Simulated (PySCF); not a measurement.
# GeH3O2F (SMILES [OH][GeH]([OH])[F]): CAM-B3LYP/def2-SVP

What is the vertical singlet–triplet gap of GeH3O2F at CAM-B3LYP/def2-SVP? 

The results are computed with PySCF 2.14.0.

## 1. Starting point

GeH3O2F: 7 atoms, total charge 0, spin state singlet. As SMILES, `[OH][GeH]([OH])[F]`. Geometry: relaxed at PBE0-D4/def2-TZVP. This is one conformer, not always the lowest.

Bond lengths: O1–Ge2 1.758 Å, Ge2–O3 1.748 Å, Ge2–F4 1.736 Å, O1–H5 0.961 Å, Ge2–H6 1.522 Å, O3–H7 0.961 Å. Angles: O1–Ge2–O3 108.4°, O1–Ge2–F4 104.7°, O3–Ge2–F4 110.1°, O1–Ge2–H6 116.0°, O3–Ge2–H6 108.9°, F4–Ge2–H6 108.5°, Ge2–O1–H5 112.4°, Ge2–O3–H7 112.8°.

## 2. A single-point energy at CAM-B3LYP/def2-SVP

job.py

```python
# [OH][GeH]([OH])[F]
from pyscf import gto, dft

mol = gto.M(
    atom='''
O       -0.352900       1.140300      -0.859300
Ge      -0.107500      -0.026800       0.432400
O        1.518200      -0.656000       0.307600
F       -1.260300      -1.284500       0.113200
H       -1.209200       1.041800      -1.283900
H       -0.331400       0.485800       1.847500
H        1.804400      -0.768700      -0.603100
''',
    verbose=3,
    max_memory=1860,
    basis='def2-svp',
    charge=0,
)

ks = dft.RKS(mol, xc='cam-b3lyp')
ks.conv_tol = 1e-10
ks.grids.level = 0
ks.kernel()
if not ks.converged:
    ks = ks.newton().run(ks.mo_coeff, ks.mo_occ)

e_tot = ks.e_tot
print('E = %.10f Eh' % e_tot)
```

The run is started by

```
$ OMP_NUM_THREADS=1 python job.py
```

The log of the run:

```text
converged SCF energy = -2328.72967490388
E = -2328.7296749039 Eh
```

Run time: 8.7 s. Hardware: 1 thread of Arm Neoverse V2, shared host; peak memory 0.2 GiB.

## 3. The triplet

run.py

```python
from pyscf import gto, dft

system = gto.M(
    atom='''
O   -0.352900   1.140300  -0.859300
Ge  -0.107500  -0.026800   0.432400
O    1.518200  -0.656000   0.307600
F   -1.260300  -1.284500   0.113200
H   -1.209200   1.041800  -1.283900
H   -0.331400   0.485800   1.847500
H    1.804400  -0.768700  -0.603100
''',
    spin=2,
    max_memory=1860,
    basis='def2-svp',
    verbose=3,
)

calc0 = dft.UKS(system)
calc0.xc = 'cam-b3lyp'
calc0.conv_tol = 1e-10
calc0.grids.level = 0
calc0.kernel()
if not calc0.converged:
    calc0 = calc0.newton().run(calc0.mo_coeff, calc0.mo_occ)

e_final = calc0.e_tot
print('E = %.10f Eh' % e_final)
```

The run is started by

```
$ OMP_NUM_THREADS=1 python run.py
```

The log of the run:

```text
WARN: HOMO -0.0317964074416488 >= LUMO -0.413237869082308

WARN: HOMO -0.0957226753892844 >= LUMO -0.203467183431162

WARN: HOMO -0.109422201955923 >= LUMO -0.266352793331684

WARN: HOMO -0.111288055987504 >= LUMO -0.250143371863922

WARN: HOMO -0.111613920793748 >= LUMO -0.239063512543865

WARN: HOMO -0.112033926709538 >= LUMO -0.238787943352821

WARN: HOMO -0.112651813503431 >= LUMO -0.234843046147025

WARN: HOMO -0.113833955603407 >= LUMO -0.233952674267198

WARN: HOMO -0.116074386010988 >= LUMO -0.232669558837692

WARN: HOMO -0.122145892820785 >= LUMO -0.228352359091929

WARN: HOMO -0.119405842752851 >= LUMO -0.233612294852877

WARN: HOMO -0.126309585385397 >= LUMO -0.227411609477218

WARN: HOMO -0.122315002993676 >= LUMO -0.23114382679581

WARN: HOMO -0.123600598819826 >= LUMO -0.230965736218635

WARN: HOMO -0.1246240598704 >= LUMO -0.229985593661408

WARN: HOMO -0.12395409700409 >= LUMO -0.230684177333136

WARN: HOMO -0.124658374790389 >= LUMO -0.230126763924515

WARN: HOMO -0.124249051586066 >= LUMO -0.230481856087912

WARN: HOMO -0.124230636841262 >= LUMO -0.230470079951254

WARN: HOMO -0.124196427083006 >= LUMO -0.230471007479535

WARN: HOMO -0.124202425834986 >= LUMO -0.230462517528489

WARN: HOMO -0.124209372554747 >= LUMO -0.230472240657034

WARN: HOMO -0.124204533840329 >= LUMO -0.230472416194062

WARN: HOMO -0.12421071258361 >= LUMO -0.23047483738461

WARN: HOMO -0.124211045078285 >= LUMO -0.230477194891688

WARN: HOMO -0.124209498180163 >= LUMO -0.230475507344961

WARN: HOMO -0.124209876546594 >= LUMO -0.230477334992442

WARN: HOMO -0.124209040568227 >= LUMO -0.230477228784356

WARN: HOMO -0.124208546994118 >= LUMO -0.230477158783187

WARN: HOMO -0.124208528618783 >= LUMO -0.230477181986773

converged SCF energy = -2328.45005194292  <S^2> = 2.0083689  2S+1 = 3.0055741
E = -2328.4500519429 Eh
```

Wall time 22 s (1 thread of Arm Neoverse V2, shared host); peak memory 0.21 GiB.

## 4. What came out

Level: CAM-B3LYP/def2-SVP.

| quantity | value |
| --- | --- |
| singlet: total energy | -2328.72967 Eh |
| singlet: dipole moment | 1.22 D |
| singlet: HOMO energy | -10.60 eV |
| singlet: LUMO energy | 1.48 eV |
| singlet: HOMO–LUMO gap | 12.08 eV |
| triplet: total energy | -2328.45005 Eh |
| triplet: dipole moment | 2.01 D |
| triplet: HOMO energy (highest over α and β) | -3.38 eV |
| triplet: ⟨S²⟩ | 2.008 |
| vertical energy of the triplet above the singlet | 7.609 eV |

**Reading.** At this shape the triplet lies 7.61 eV (734 kJ/mol) above the singlet. Mulliken charges (triplet) run from -0.37 on O3 to +0.59 on Ge2.
